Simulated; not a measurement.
# Yb³⁺ in [Xe] 4f13: an all-electron calculation

What are the levels of the ytterbium ion Yb3+, how large are its shells, and how does its energy divide?

Method: scalar-relativistic Kohn-Sham, Wu-Cohen GGA, spin-unpolarised, spherical densities, finite nucleus. Code: a radial shooting solver on a logarithmic mesh, Libxc functionals.

### 1 The system

```
element            : ytterbium (Z = 70)
charge             : +3
electrons          : 67
configuration      : [Xe] 4f13
nuclear rms radius : 5.3108 fm
```

The outer shells:

Yb³⁺
```
[Xe] core
4f [↑↓][↑↓][↑↓][↑↓][↑↓][↑↓][↑ ]
```

In the logs a row gives level, spin channel, occupation and eigenvalue; Etot, Ekin, Encl (electron-nucleus), Eh (Hartree) and Exc are energies, all in hartree; err is the last residual, it the number of iterations.

### 2 Self-consistent calculation

Input:

```text
Z 70
configuration [Xe] 4f13 6s0 5d0 6p0 5f0
relativity scalar-relativistic
functional wc,pbe
spin unpolarised
nucleus finite rms 5.3108 fm
c 137.035999084
```

Output:

```text
1s      1   2.0000       -2251.07412662
2s      1   2.0000        -382.43912856
2p      1   6.0000        -337.30664924
3s      1   2.0000         -87.17891672
3p      1   6.0000         -73.56787821
3d      1  10.0000         -56.96396848
4s      1   2.0000         -18.15170118
4p      1   6.0000         -13.67819099
4d      1  10.0000          -7.78305529
4f      1  13.0000          -1.32482992
5s      1   2.0000          -3.15390229
5p      1   6.0000          -2.10095050
6s      1   0.0000          -0.88471368
5d      1   0.0000          -0.91994367
6p      1   0.0000          -0.65736392
5f      1   0.0000          -0.32545212
Etot -14055.414466052036
Ekin 15312.997674192513
Encl -34515.19717423232
Eh 5437.431488648986
Exc -290.64645466121226
err 6.288892965415602e-09
it 16
```

### 3 Shells

From the orbitals of this run (lengths in bohr):

```csv
level,occupation,energy (eV),<r>,outermost maximum (interpolated),90 % within,nodes
1s,2,-61255,0.01967,0.0124,0.0357,0
2s,2,-10406.7,0.08335,0.0706,0.129,1
2p,6,-9178.6,0.07415,0.0576,0.121,0
3s,2,-2372.3,0.2168,0.199,0.318,2
3p,6,-2001.9,0.2163,0.197,0.323,1
3d,10,-1550.1,0.1961,0.160,0.305,0
4s,2,-493.93,0.4876,0.455,0.701,3
4p,6,-372.20,0.5177,0.476,0.753,2
4d,10,-211.79,0.5587,0.491,0.840,1
5s,2,-85.822,1.186,1.06,1.71,4
5p,6,-57.170,1.389,1.21,2.03,3
4f,13,-36.050,0.7320,0.480,1.26,0
5d,0,-25.033,2.042,1.67,3.11,2
6s,0,-24.074,2.893,2.66,4.11,5
6p,0,-17.888,3.473,3.20,4.94,4
```

Radial density 4πr²ρ:

| r (bohr) | 4πr²ρ (e/bohr) |
| --- | --- |
| 0.000835 | 4.522 |
| 0.00131 | 9.149 |
| 0.00205 | 17.81 |
| 0.00320 | 32.69 |
| 0.00505 | 55.16 |
| 0.00791 | 79.99 |
| 0.0124 | 94.45 |
| 0.0194 | 88.76 |
| 0.0306 | 86.82 |
| 0.0479 | 117.5 |
| 0.0749 | 118.9 |
| 0.117 | 97.48 |
| 0.185 | 111.8 |
| 0.290 | 57.95 |
| 0.453 | 65.36 |
| 0.709 | 34.54 |
| 1.12 | 14.24 |
| 1.75 | 4.545 |
| 2.74 | 0.3190 |

Slater integrals of the outer shells (eV):

| integral | shells | value |
| --- | --- | --- |
| F0 | 4f, 4f | 34.766 |
| F2 | 4f, 4f | 16.299 |
| F4 | 4f, 4f | 10.182 |
| F6 | 4f, 4f | 7.313 |
| F0 | 4f, 5p | 21.279 |
| F2 | 4f, 5p | 7.105 |
| G2 | 4f, 5p | 3.640 |
| G4 | 4f, 5p | 2.808 |
| F0 | 4f, 5s | 24.083 |
| G3 | 4f, 5s | 4.349 |

X-ray form factor f at sin θ/λ (1/Å): 0.05: 66.41, 0.15: 62.18, 0.25: 55.66, 0.4: 45.84, 0.6: 35.88, 1: 23.50, 1.5: 16.50.

### 4 Results

```
                        quantity                 value
                    total energy   -14055.4145 hartree
exchange-correlation share of it                2.07 %
                            −T/E                1.0895
          highest occupied level        4f, -36.050 eV
    most extended occupied level   5p, <r> = 1.39 bohr
 radius at density 0.001 e/bohr³             3.08 bohr
    maxima of the radial density                     4
         ionisation energy, NIST  43.61 (semi-emp.) eV
```

What this shows: 5 principal shells are occupied and 4 maxima appear in the radial density; where shells overlap, one shows as a shoulder or not at all. Relativity lifts −T/E to 1.089. Minus the highest eigenvalue, 36.050 eV, is 83 % of the tabulated ionisation energy (43.61 eV); the potential of a semilocal functional falls off too fast, so its top eigenvalue is too shallow. Spin polarisation and multiplet splitting are left out. Spin-orbit splitting is averaged out at the scalar-relativistic level.

Cost: the run behind this took 0.16 s (wall time) on one thread (processor not recorded).
